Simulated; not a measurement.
# ZnW: a trial structure relaxed

Where does ZnW go from the start given, zinc blende type (F-43m, No. 216)?

Computed with an electronic-structure code (DFT PBE, scalar-relativistic, plane waves, PAW, unless a step's input says otherwise).

**1. The system as given**

Symmetry: F-43m, No. 216, cubic system. Conventional cell: a = 5.123 Å, b = 5.123 Å, c = 5.123 Å, α = 90.00°, β = 90.00°, γ = 90.00°. Zn (site symmetry -43m) has 4 W at 2.22 Å as nearest neighbours. Around W (site symmetry -43m) lie 4 Zn at 2.22 Å.

As a file:

```cif
data_structure
_symmetry_space_group_name_H-M 'F-43m'
_symmetry_Int_Tables_number 216
_cell_length_a 5.1227
_cell_length_b 5.1227
_cell_length_c 5.1227
_cell_angle_alpha 90.000
_cell_angle_beta 90.000
_cell_angle_gamma 90.000
_cell_volume 134.43
loop_
_atom_site_label
_atom_site_type_symbol
_atom_site_symmetry_multiplicity
_atom_site_Wyckoff_symbol
_atom_site_fract_x
_atom_site_fract_y
_atom_site_fract_z
_atom_site_occupancy
Zn1 Zn 4 a 0.00000 0.00000 0.00000 1
W1 W 4 c 0.25000 0.25000 0.25000 1
```

This is candidate A: zinc blende type (F-43m, No. 216).

**2. A first look at the start (candidate A)**

Contents of input.yaml:

```yaml
crystal:
  lattice:
    - [0.0, 2.561355327, 2.561355327]
    - [2.561355327, 0.0, 2.561355327]
    - [2.561355327, 2.561355327, 0.0]
  atoms:
    - { symbol: Zn, position: [0.0, 0.0, 0.0] }
    - { symbol: W, position: [0.75, 0.75, 0.75] }
basis:
  ecutwfc: 420
kpoints:
  mp_grid: { grid: [6, 6, 6] }
hamiltonian:
  xc: pbe
scf:
  occupations: { method: gaussian, width: 0.1 }
  lower_state_search: "off"
output:
  forces: true
  stress: true
  eigenvalues: true
```

On the command line:

```console
> dft run input.yaml --threads 1 --pin off --max-ram 2560MiB --backend cpu --events-out ev --progress --plain --runs-dir out
```

The program printed (excerpt; [...] marks lines left out):

```text
Warning: RAYON_NUM_THREADS=1 ignored (pool sized by the plan → 1); use --threads N
[...]
Pseudopotentials: kind: paw
Pseudopotential: Zn, paw, valence charge 12, recommended cutoff 420 eV (normal), Zn.paw
Pseudopotential: W, paw, valence charge 14, recommended cutoff 420 eV (normal), W.paw
Functional definition: PBE
[...]
Crystal: 2 atoms, lattice volume = 33.608 Å³
Basis set: ecut = 420 eV, 645 PW (Γ), exchange–correlation on 50×50×50 points (8 copies of the dense FFT grid, shifted against one another)
Bands: 17, of which v1, the nominal top of the filled ones, is band 13 counted from 1 (12 counted from 0)
Symmetry: 24 space group operations
Space group: F-43m (ITA 216), of the structure as read, at distance tolerance 3.2e-5 Å
[...]
SCF converged after 7 iterations
Free energy (F): -13697.825285 eV
[...]
E sigma→0 (E₀):  -13697.823665 eV
Entropy (-TS):   -0.003240 eV (-1.620 meV/atom)
Fermi energy:    14.760124 eV
[...]
--- Forces (eV/Å), atoms counted from 1 ---
  atom   1  Zn    -0.00000000    -0.00000000     0.00000000
  atom   2  W      0.00000000    -0.00000000    -0.00000000
[...]
--- Stress (GPa, compression-positive) ---
       43.468733       0.000000      -0.000000
       -0.000000      43.468733       0.000000
       -0.000000       0.000000      43.468733
  P = ⅓ Tr σ = 43.4687 GPa (434.687 kbar)
--- Band table (eV; the first three rows and the last of 16) ---
  k-point 0: bands = ["-59.1941", "-23.5268", "-23.5268", "-23.5268", "5.8294", "6.0987", "6.0987", "6.2293", "6.2293", "6.2293", "12.8160", "12.8160", "12.8160", "15.5956", "15.5956", "24.2304", "25.8739"]
[...]
```

Wall time 2 s (1 thread of Arm Neoverse N1, shared host); peak memory 0.28 GiB.

From the probe: pressure 43.5 GPa, largest force 0.00 eV/Å, gap on this mesh none (metal). Stress or forces are large, so a loose relaxation on a coarse mesh comes first.

**3. Rough relaxation on the coarse mesh (candidate A)**

input.yaml, as its differences from that of step 2:

```diff
@@ -21 +21,6 @@
   eigenvalues: true
+relax:
+  adjacent_minimum: "off"
+  f_tol: 0.04
+  max_steps: 70
+  cell: { stress_tol: 0.4 }
```

On the command line:

```console
> dft run input.yaml --threads 1 --pin off --max-ram 2560MiB --backend cpu --events-out ev --progress --plain --runs-dir out
```

The program printed:

```text
Warning: RAYON_NUM_THREADS=1 ignored (pool sized by the plan → 1); use --threads N
Engine: dft, aarch64-unknown-linux-gnu
Pseudopotentials: kind: paw
Pseudopotential: Zn, paw, valence charge 12, recommended cutoff 420 eV (normal), Zn.paw
Pseudopotential: W, paw, valence charge 14, recommended cutoff 420 eV (normal), W.paw
Functional definition: PBE
  parameter kappa = 0.804
  parameter beta = 0.06672455060314922
  exchange = pbe_x(kappa = kappa, mu = beta*pi^2/3)
  correlation = pbe_c(beta = beta)
Crystal: 2 atoms, lattice volume = 33.608 Å³
Basis set: ecut = 420 eV, 645 PW (Γ), exchange–correlation on 50×50×50 points (8 copies of the dense FFT grid, shifted against one another)
Bands: 17, of which v1, the nominal top of the filled ones, is band 13 counted from 1 (12 counted from 0)
Symmetry: 24 space group operations
Space group: F-43m (ITA 216), of the structure as read, at distance tolerance 3.2e-5 Å
k-points: 16 of 216 (time reversal used)
Non-local potential: Zn, projectors of the file, l = 0: 2, l = 1: 2, l = 2: 3, l = 3: 1
Non-local potential: W, projectors of the file, l = 0: 3, l = 1: 2, l = 2: 2, l = 3: 1
PAW form: soft (Blöchl's): semilocal exchange-correlation on the pseudo side does not see the compensation charge
PAW one-centre angular grid: Zn, 590 points (default); XC on 64 Gauss nodes
PAW one-centre angular grid: W, 590 points (default); XC on 64 Gauss nodes
Initial density: superposition of atomic densities (neutral atoms: chi_scale 0, normalization atom), corrected by the library's trained network
Initial wavefunctions: pseudopotential atomic-orbital guess
Functional: x = pbe(κ = 0.804, μ = 0.2195149727645171), c = pbe(β = 0.06672455060314922)
SCF iter   1: F=—  HF=-13697.826693 eV  |F-HF|=—  |Δ(HF+E_count)|=         —  Δρ=6.84e-3  dr2=9.14e-3  ethr=1.77e-3  ⟨swp⟩=5.2  Hψ=1455  notcnv=0
preconditioner: auto → none  [insulator: Δε(μ)=0.398 eV  Ē_g=9.244 eV  σ=0.100 eV  W_gap=0.88  n_scr=14 (ndim 8)  ℏωp=27.2 eV  f_vac=0.000  D(μ)=0.65/eV (n_scr^D=0)  ε∞_Penn≈9.6]
SCF iter   2: F=—  HF=-13697.825142 eV  |F-HF|=—  |Δ(HF+E_count)|=   1.55e-3  Δρ=2.68e-3  dr2=1.77e-3  ethr=3.51e-5  ⟨swp⟩=2.0  Hψ=482  notcnv=0
SCF iter   3: F=—  HF=-13697.825762 eV  |F-HF|=—  |Δ(HF+E_count)|=   6.20e-4  Δρ=3.25e-3  dr2=2.29e-3  ethr=6.81e-6  ⟨swp⟩=2.0  Hψ=415  notcnv=0
SCF iter   4: F=—  HF=-13697.825285 eV  |F-HF|=—  |Δ(HF+E_count)|=   4.76e-4  Δρ=2.66e-4  dr2=8.54e-6  ethr=6.81e-6  ⟨swp⟩=2.0  Hψ=412  notcnv=0
SCF iter   5: F=—  HF=-13697.825290 eV  |F-HF|=—  |Δ(HF+E_count)|=   4.18e-6  Δρ=3.22e-4  dr2=2.17e-5  ethr=3.28e-8  ⟨swp⟩=2.1  Hψ=478  notcnv=0
SCF iter   6: F=—  HF=-13697.825285 eV  |F-HF|=—  |Δ(HF+E_count)|=   4.89e-6  Δρ=2.49e-5  dr2=1.32e-7  ethr=3.28e-8  ⟨swp⟩=2.1  Hψ=425  notcnv=0
SCF iter   7: F=-13697.825285 eV  HF=-13697.825285 eV  |F-HF|=3.62e-9  |Δ(HF+E_count)|=   3.89e-8  Δρ=4.91e-6  dr2=5.92e-9  ethr=3.85e-10  ⟨swp⟩=6.1  Hψ=1228  notcnv=0
SCF 1 converged in 7 iterations: F = -13697.825285 eV  dr2 = 5.92e-9
relax step   1: F+E_penalty+E_count = -13697.82528472 eV  Δ(F+E_penalty+E_count) = +0.000e0 eV  max|allowed force component| = 1.295e-16 eV/Å  Δτ_max = 0.0000 Å  P = +43.469 GPa  Ω = 33.608 Å³  (7 SCF iters, dr2 threshold 1.00e-7 eV, accepted)
Crystal: 2 atoms, lattice volume = 38.766 Å³
Basis set: ecut = 420 eV, 749 PW (Γ), exchange–correlation on 50×50×50 points (8 copies of the dense FFT grid, shifted against one another)
Initial density: handed on by an earlier stage of this run
Initial wavefunctions: those handed on with the density
iter 1 solved again at ethr=4.29e-4 eV; its pass at ethr=3.10e-3 eV (dr2=1.12e-1 eV) is discarded
SCF iter   1: F=—  HF=-13698.722507 eV  |F-HF|=—  |Δ(HF+E_count)|=         —  Δρ=1.99e-2  dr2=1.12e-1  ethr=4.29e-4  ⟨swp⟩=1.1  Hψ=1939  notcnv=0
preconditioner: auto → none  [insulator: Δε(μ)=0.306 eV  Ē_g=8.516 eV  σ=0.100 eV  W_gap=0.87  n_scr=14 (ndim 8)  ℏωp=25.3 eV  f_vac=0.000  D(μ)=0.65/eV (n_scr^D=0)  ε∞_Penn≈9.8]
SCF iter   2: F=—  HF=-13698.720222 eV  |F-HF|=—  |Δ(HF+E_count)|=   2.29e-3  Δρ=1.56e-2  dr2=7.81e-2  ethr=4.29e-4  ⟨swp⟩=3.0  Hψ=536  notcnv=0
SCF iter   3: F=—  HF=-13698.693430 eV  |F-HF|=—  |Δ(HF+E_count)|=   2.68e-2  Δρ=3.11e-3  dr2=2.08e-3  ethr=3.00e-4  ⟨swp⟩=2.0  Hψ=574  notcnv=0
SCF iter   4: F=—  HF=-13698.692771 eV  |F-HF|=—  |Δ(HF+E_count)|=   6.58e-4  Δρ=7.92e-4  dr2=1.37e-4  ethr=8.00e-6  ⟨swp⟩=2.0  Hψ=384  notcnv=0
SCF iter   5: F=—  HF=-13698.692805 eV  |F-HF|=—  |Δ(HF+E_count)|=   3.39e-5  Δρ=1.26e-4  dr2=2.88e-6  ethr=5.28e-7  ⟨swp⟩=2.1  Hψ=386  notcnv=0
SCF iter   6: F=—  HF=-13698.692813 eV  |F-HF|=—  |Δ(HF+E_count)|=   7.38e-6  Δρ=7.63e-5  dr2=1.52e-6  ethr=1.11e-8  ⟨swp⟩=2.0  Hψ=475  notcnv=0
SCF iter   7: F=-13698.692812 eV  HF=-13698.692812 eV  |F-HF|=3.48e-9  |Δ(HF+E_count)|=   4.25e-7  Δρ=5.22e-6  dr2=9.03e-9  ethr=7.69e-10  ⟨swp⟩=4.0  Hψ=1298  notcnv=0
SCF 2 converged in 7 iterations: F = -13698.692812 eV  dr2 = 9.03e-9
relax step   2: F+E_penalty+E_count = -13698.69281208 eV  Δ(F+E_penalty+E_count) = -8.675e-1 eV  max|allowed force component| = 1.758e-16 eV/Å  Δτ_max = 0.0000 Å  P = +14.004 GPa  Ω = 38.766 Å³  energy of the carried Pulay correction = -3.017e-3 eV  (7 SCF iters, dr2 threshold 2.00e-7 eV, accepted)
Crystal: 2 atoms, lattice volume = 41.810 Å³
Basis set: ecut = 420 eV, 869 PW (Γ), exchange–correlation on 50×50×50 points (8 copies of the dense FFT grid, shifted against one another)
iter 1 solved again at ethr=8.27e-5 eV; its pass at ethr=3.10e-3 eV (dr2=2.15e-2 eV) is discarded
SCF iter   1: F=—  HF=-13698.862554 eV  |F-HF|=—  |Δ(HF+E_count)|=         —  Δρ=9.73e-3  dr2=2.49e-2  ethr=8.27e-5  ⟨swp⟩=2.0  Hψ=1868  notcnv=0
preconditioner: auto → none  [insulator: Δε(μ)=0.283 eV  Ē_g=7.883 eV  σ=0.100 eV  W_gap=0.87  n_scr=14 (ndim 8)  ℏωp=24.4 eV  f_vac=0.000  D(μ)=0.67/eV (n_scr^D=0)  ε∞_Penn≈10.6]
SCF iter   2: F=—  HF=-13698.856805 eV  |F-HF|=—  |Δ(HF+E_count)|=   5.75e-3  Δρ=1.02e-3  dr2=1.91e-4  ethr=8.27e-5  ⟨swp⟩=2.1  Hψ=408  notcnv=0
SCF iter   3: F=—  HF=-13698.856209 eV  |F-HF|=—  |Δ(HF+E_count)|=   5.96e-4  Δρ=1.16e-3  dr2=2.93e-4  ethr=7.36e-7  ⟨swp⟩=3.4  Hψ=668  notcnv=0
SCF iter   4: F=—  HF=-13698.856143 eV  |F-HF|=—  |Δ(HF+E_count)|=   6.59e-5  Δρ=4.12e-4  dr2=4.54e-5  ethr=7.36e-7  ⟨swp⟩=2.1  Hψ=410  notcnv=0
SCF iter   5: F=—  HF=-13698.856143 eV  |F-HF|=—  |Δ(HF+E_count)|=   6.26e-7  Δρ=9.76e-5  dr2=2.43e-6  ethr=1.75e-7  ⟨swp⟩=2.0  Hψ=351  notcnv=0
SCF iter   6: F=-13698.856143 eV  HF=-13698.856143 eV  |F-HF|=9.86e-9  |Δ(HF+E_count)|=   1.66e-8  Δρ=1.24e-5  dr2=3.58e-8  ethr=7.69e-10  ⟨swp⟩=5.1  Hψ=1610  notcnv=0
SCF 3 converged in 6 iterations: F = -13698.856143 eV  dr2 = 3.58e-8
relax step   3: F+E_penalty+E_count = -13698.85614289 eV  Δ(F+E_penalty+E_count) = -1.633e-1 eV  max|allowed force component| = 1.943e-16 eV/Å  Δτ_max = 0.0000 Å  P = +4.001 GPa  Ω = 41.810 Å³  energy of the carried Pulay correction = -4.605e-3 eV  (6 SCF iters, dr2 threshold 2.00e-7 eV, accepted)
Crystal: 2 atoms, lattice volume = 43.573 Å³
iter 1 solved again at ethr=2.33e-5 eV; its pass at ethr=3.10e-3 eV (dr2=6.06e-3 eV) is discarded
SCF iter   1: F=—  HF=-13698.876473 eV  |F-HF|=—  |Δ(HF+E_count)|=         —  Δρ=4.99e-3  dr2=6.36e-3  ethr=2.33e-5  ⟨swp⟩=1.8  Hψ=1855  notcnv=0
preconditioner: auto → none  [insulator: Δε(μ)=0.270 eV  Ē_g=7.578 eV  σ=0.100 eV  W_gap=0.87  n_scr=14 (ndim 8)  ℏωp=23.9 eV  f_vac=0.000  D(μ)=0.71/eV (n_scr^D=0)  ε∞_Penn≈10.9]
SCF iter   2: F=—  HF=-13698.875029 eV  |F-HF|=—  |Δ(HF+E_count)|=   1.44e-3  Δρ=5.30e-4  dr2=5.94e-5  ethr=2.33e-5  ⟨swp⟩=2.0  Hψ=352  notcnv=0
SCF iter   3: F=—  HF=-13698.874872 eV  |F-HF|=—  |Δ(HF+E_count)|=   1.56e-4  Δρ=6.47e-4  dr2=9.19e-5  ethr=2.28e-7  ⟨swp⟩=3.8  Hψ=595  notcnv=0
SCF iter   4: F=—  HF=-13698.874863 eV  |F-HF|=—  |Δ(HF+E_count)|=   9.53e-6  Δρ=4.68e-5  dr2=5.54e-7  ethr=2.28e-7  ⟨swp⟩=2.0  Hψ=352  notcnv=0
iter 5 did not close the SCF: its close was put off for the readings that it lacked (scf_convergence_deferred on its scf_iter line)
SCF iter   5: F=-13698.874863 eV  HF=-13698.874863 eV  |F-HF|=5.08e-8  |Δ(HF+E_count)|=   4.27e-7  Δρ=1.42e-5  dr2=3.97e-8  ethr=2.13e-9  ⟨swp⟩=2.0  Hψ=440  notcnv=0
SCF iter   6: F=-13698.874863 eV  HF=-13698.874863 eV  |F-HF|=2.06e-9  |Δ(HF+E_count)|=   6.86e-8  Δρ=2.93e-6  dr2=2.44e-9  ethr=1.53e-10  ⟨swp⟩=3.2  Hψ=1139  notcnv=0
SCF 4 converged in 6 iterations: F = -13698.874863 eV  dr2 = 2.44e-9
relax step   4: F+E_penalty+E_count = -13698.87486330 eV  Δ(F+E_penalty+E_count) = -1.872e-2 eV  max|allowed force component| = 1.434e-16 eV/Å  Δτ_max = 0.0000 Å  P = -0.293 GPa  Ω = 43.573 Å³  energy of the carried Pulay correction = -5.468e-3 eV  (6 SCF iters, dr2 threshold 2.00e-7 eV, accepted)
Basis set: ecut = 420 eV, 869 PW (Γ), exchange–correlation on 54×54×54 points (8 copies of the dense FFT grid, shifted against one another)
Initial wavefunctions: pseudopotential atomic-orbital guess (no wavefunctions were taken with the density)
iter 1 solved again at ethr=2.21e-7 eV; its pass at ethr=3.10e-3 eV (dr2=5.74e-5 eV) is discarded
SCF iter   1: F=—  HF=-13698.877700 eV  |F-HF|=—  |Δ(HF+E_count)|=         —  Δρ=1.98e-3  dr2=5.15e-5  ethr=2.21e-7  ⟨swp⟩=2.1  Hψ=2035  notcnv=0
preconditioner: auto → none  [insulator: Δε(μ)=0.273 eV  Ē_g=7.518 eV  σ=0.100 eV  W_gap=0.87  n_scr=14 (ndim 8)  ℏωp=23.9 eV  f_vac=0.000  D(μ)=0.71/eV (n_scr^D=0)  ε∞_Penn≈11.1]
SCF iter   2: F=—  HF=-13698.884251 eV  |F-HF|=—  |Δ(HF+E_count)|=   6.55e-3  Δρ=1.07e-3  dr2=4.94e-5  ethr=1.98e-7  ⟨swp⟩=2.0  Hψ=416  notcnv=0
SCF iter   3: F=—  HF=-13698.885999 eV  |F-HF|=—  |Δ(HF+E_count)|=   1.75e-3  Δρ=4.19e-4  dr2=2.74e-6  ethr=1.90e-7  ⟨swp⟩=2.0  Hψ=352  notcnv=0
SCF iter   4: F=—  HF=-13698.886382 eV  |F-HF|=—  |Δ(HF+E_count)|=   3.82e-4  Δρ=1.87e-5  dr2=8.48e-8  ethr=1.05e-8  ⟨swp⟩=2.0  Hψ=416  notcnv=0
SCF iter   5: F=—  HF=-13698.886382 eV  |F-HF|=—  |Δ(HF+E_count)|=   2.75e-7  Δρ=6.11e-6  dr2=3.78e-9  ethr=3.26e-10  ⟨swp⟩=2.4  Hψ=449  notcnv=0
SCF iter   6: F=-13698.886382 eV  HF=-13698.886382 eV  |F-HF|=1.86e-10  |Δ(HF+E_count)|=   5.48e-8  Δρ=5.09e-7  dr2=6.86e-11  ethr=4.92e-12  ⟨swp⟩=4.6  Hψ=942  notcnv=0
SCF 5 converged in 6 iterations: F = -13698.886382 eV  dr2 = 6.86e-11
relax step   5: F+E_penalty+E_count = -13698.88638224 eV  Δ(F+E_penalty+E_count) = -1.152e-2 eV  max|allowed force component| = 1.665e-16 eV/Å  Δτ_max = 0.0000 Å  P = +0.066 GPa  Ω = 43.573 Å³  stress off target by 6.59e-2 GPa  SCF on the basis re-selected at this cell (its energy is not comparable with the rows above)  (6 SCF iters)
basis re-selected at this cell: Δ(F+E_penalty+E_count) = -1.152e-2 eV, ΔP = +0.359 GPa vs the last step (what re-selecting the basis moved, of the pressure what is left beyond the Pulay correction that the steps carried, after the strain that the cell walked since its last selection, with what the two solves' SCF thresholds leave and, on support functions, any second-order correction that the steps lacked; it is no measure of the basis error at this ecutwfc). The dense FFT grid was sized anew with the basis: this SCF ran on 27×27×27 points, the steps before it on 25×25×25, so part of this shift can come from that change (see relax.cell in the input reference). This SCF's stress stands 6.59e-2 GPa from its target on what of the cell is left free (relax.cell.stress_tol is 4.00e-1 GPa) and its largest allowed force component is 1.67e-16 eV/Å (relax.f_tol is 4.00e-2 eV/Å): within both
SCF converged after 6 iterations
Free energy (F): -13698.886382 eV
Harris-Foulkes:  -13698.886382 eV  (|F-HF|=1.86e-10)
Internal energy: -13698.882858 eV  (E = F + TS)
E sigma→0 (E₀):  -13698.884620 eV
Entropy (-TS):   -0.003525 eV (-1.762 meV/atom)
Fermi energy:    10.431257 eV
--- Per-component energies (eV) ---
  E_band       = -201.258526
  E_kinetic    = 575.790860
  E_local      = -2893.169313  (includes V_loc(G=0)·N_el)
  E_nonlocal   = 606.155441
  E_hartree    = 1149.956374
  E_xc         = -402.081097
  E_vxc        = -287.849394  (∫ρ·V_xc dr)
  E_paw        = -10378.984160  (= ΣΔE_a)
  E_vpaw       = -502.098640  (= ΣTr[D̂ρ^β])
  E_aug_tail   = -0.000416  (compensation charges beyond the density's cutoff)
  E_ewald      = -2356.550546
  E_smearing   = -0.003525  (= −TS)
  E_closure    = 0.000000  (closes the sum)
  Σ components = -13698.886382   (vs F -13698.886382, Δ=0.00e0)
--- Forces (eV/Å), atoms counted from 1 ---
  atom   1  Zn    -0.00000000     0.00000000     0.00000000
  atom   2  W      0.00000000    -0.00000000     0.00000000
  max |Σ_I F_I| component: 1.85e-16 eV/Å
--- Stress (GPa, compression-positive) ---
        0.065855      -0.000000      -0.000000
       -0.000000       0.065855      -0.000000
       -0.000000      -0.000000       0.065855
  P = ⅓ Tr σ = 0.0659 GPa (0.659 kbar)
--- Band table (eV; the first three rows and the last of 16) ---
  k-point 0: bands = ["-63.7845", "-28.0039", "-28.0039", "-28.0039", "2.8702", "2.9540", "2.9540", "2.9540", "2.9553", "2.9553", "8.9848", "8.9848", "8.9848", "10.9585", "10.9585", "18.5202", "20.3135"]
  k-point 1: bands = ["-63.7843", "-28.0116", "-28.0050", "-28.0050", "2.8956", "2.9038", "2.9038", "3.0117", "3.0117", "3.3545", "8.7008", "9.1441", "9.1441", "10.8840", "10.8840", "17.2481", "19.1662"]
  k-point 2: bands = ["-63.7839", "-28.0268", "-28.0072", "-28.0072", "2.8520", "2.9033", "2.9033", "3.0247", "3.0247", "4.4779", "8.2879", "9.3229", "9.3229", "11.0317", "11.0317", "13.6170", "18.2311"]
  k-point 15: bands = ["-63.7834", "-28.0297", "-28.0194", "-28.0147", "2.7931", "2.8367", "2.9019", "3.0289", "3.0982", "6.4081", "7.8037", "9.6839", "9.9400", "11.3862", "11.6347", "11.7778", "13.3406"]
--- Relaxed structure (4 steps of the walk, 4 accepted, 1 SCFs on fresh bases) ---
  F+E_penalty+E_count = -13698.88638224 eV   max|allowed force component| = 1.665e-16 eV/Å   (the final SCF, on the basis selected at the relaxed cell)
  cell:  # Å, volume = 43.5733 Å³
    - [-1.2108179968083885e-34, 2.79295128860479, 2.79295128860479]
    - [2.79295128860479, -9.130303230897927e-33, 2.79295128860479]
    - [2.79295128860479, 2.79295128860479, -8.824580833829391e-33]
  atoms:
    - { symbol: Zn, position: [6.4226354832133135e-34, -6.4226354832133135e-34, -1.2437981887003342e-33] }
    - { symbol: W, position: [0.75, 0.75, 0.75] }
```

Wall time 11 s (1 thread of Arm Neoverse N1, shared host); peak memory 0.3 GiB.

Relaxation path:

```csv
step,E - E(step 1) (eV/cell),largest force component (eV/Å),pressure (GPa),volume (Å³)
1,0.0000,0.0000,43.47,33.61
2,-0.8675,0.0000,14.00,38.77
3,-1.0309,0.0000,4.00,41.81
4,-1.0496,0.0000,-0.29,43.57
5,-1.0611,0.0000,0.07,43.57
```

Step 1 is the start. Step 5 repeats the geometry before it on a plane-wave basis chosen anew for that cell, so its energy need not be comparable with the rows above.

Lengths and angles in the start's conventional setting:

|  | before | after | change |
| --- | --- | --- | --- |
| a (Å) | 5.123 | 5.586 | +9.0 % |
| b (Å) | 5.123 | 5.586 | +9.0 % |
| c (Å) | 5.123 | 5.586 | +9.0 % |
| volume (Å³/atom) | 16.80 | 21.79 | +29.7 % |
| shortest distance (Å) | 2.218 | 2.419 | +9.0 % |
| space group (0.01 Å) | F-43m | F-43m | same |

Forces and stress were held to the start's 24 operations: a distortion of lower symmetry was not tested.

**4. Full relaxation (candidate A)**

Contents of input.yaml:

```yaml
crystal:
  lattice:
    - [0.0, 2.7929512886, 2.7929512886]
    - [2.7929512886, 0.0, 2.7929512886]
    - [2.7929512886, 2.7929512886, 0.0]
  atoms:
    - { symbol: Zn, position: [0.0, 0.0, 0.0] }
    - { symbol: W, position: [0.25, 0.25, 0.25] }
basis:
  ecutwfc: 420
kpoints:
  mp_grid: { grid: [18, 18, 18] }
hamiltonian:
  xc: pbe
scf:
  occupations: { method: gaussian, width: 0.1 }
output:
  forces: true
  stress: true
  eigenvalues: true
relax:
  adjacent_minimum: "off"
  f_tol: 0.01
  max_steps: 80
  cell: { stress_tol: 0.05 }
```

On the command line:

```console
> dft run input.yaml --threads 1 --pin off --max-ram 2560MiB --backend cpu --events-out ev --progress --plain --runs-dir out
```

The program printed (excerpt; [...] marks lines left out):

```text
Warning: RAYON_NUM_THREADS=1 ignored (pool sized by the plan → 1); use --threads N
[...]
Pseudopotentials: kind: paw
Pseudopotential: Zn, paw, valence charge 12, recommended cutoff 420 eV (normal), Zn.paw
Pseudopotential: W, paw, valence charge 14, recommended cutoff 420 eV (normal), W.paw
Functional definition: PBE
[...]
Crystal: 2 atoms, lattice volume = 43.573 Å³
[...]
  cell:  # Å, volume = 43.6450 Å³
    - [1.2483661480594195e-33, 2.794483751115378, 2.794483751115378]
    - [2.794483751115378, 5.5284786556917146e-33, 2.794483751115378]
    - [2.794483751115378, 2.794483751115378, 4.6877422702639425e-33]
  atoms:
    - { symbol: Zn, position: [-1.02429585861457e-33, 4.2379702425147e-34, 1.047281459929904e-33] }
    - { symbol: W, position: [0.24999999999999997, 0.24999999999999997, 0.24999999999999997] }
```

Wall time 82 s (1 thread of Arm Neoverse N1, shared host); peak memory 0.46 GiB.

Relaxation path:

| step | energy from step 1 (eV/cell) | largest force component (eV/Å) | pressure (GPa) | volume (Å³) |
| --- | --- | --- | --- | --- |
| 1 | 0.0000 | 0.0000 | 0.16 | 43.57 |
| 2 | 0.0000 | 0.0000 | 0.01 | 43.65 |
| 3 | 0.0000 | 0.0000 | 0.01 | 43.65 |

Step 1 is the start. Step 3 repeats the geometry before it on a plane-wave basis chosen anew for that cell, so its energy need not be comparable with the rows above.

Lengths and angles in the start's conventional setting:

|  | before | after | change |
| --- | --- | --- | --- |
| a (Å) | 5.586 | 5.589 | +0.1 % |
| b (Å) | 5.586 | 5.589 | +0.1 % |
| c (Å) | 5.586 | 5.589 | +0.1 % |
| volume (Å³/atom) | 21.79 | 21.82 | +0.2 % |
| shortest distance (Å) | 2.419 | 2.420 | +0.1 % |
| space group (0.01 Å) | F-43m | F-43m | same |

The run keeps the 24 symmetry operations of the start, so it could not have lowered the symmetry.

(Continued in part 2 of 2.)
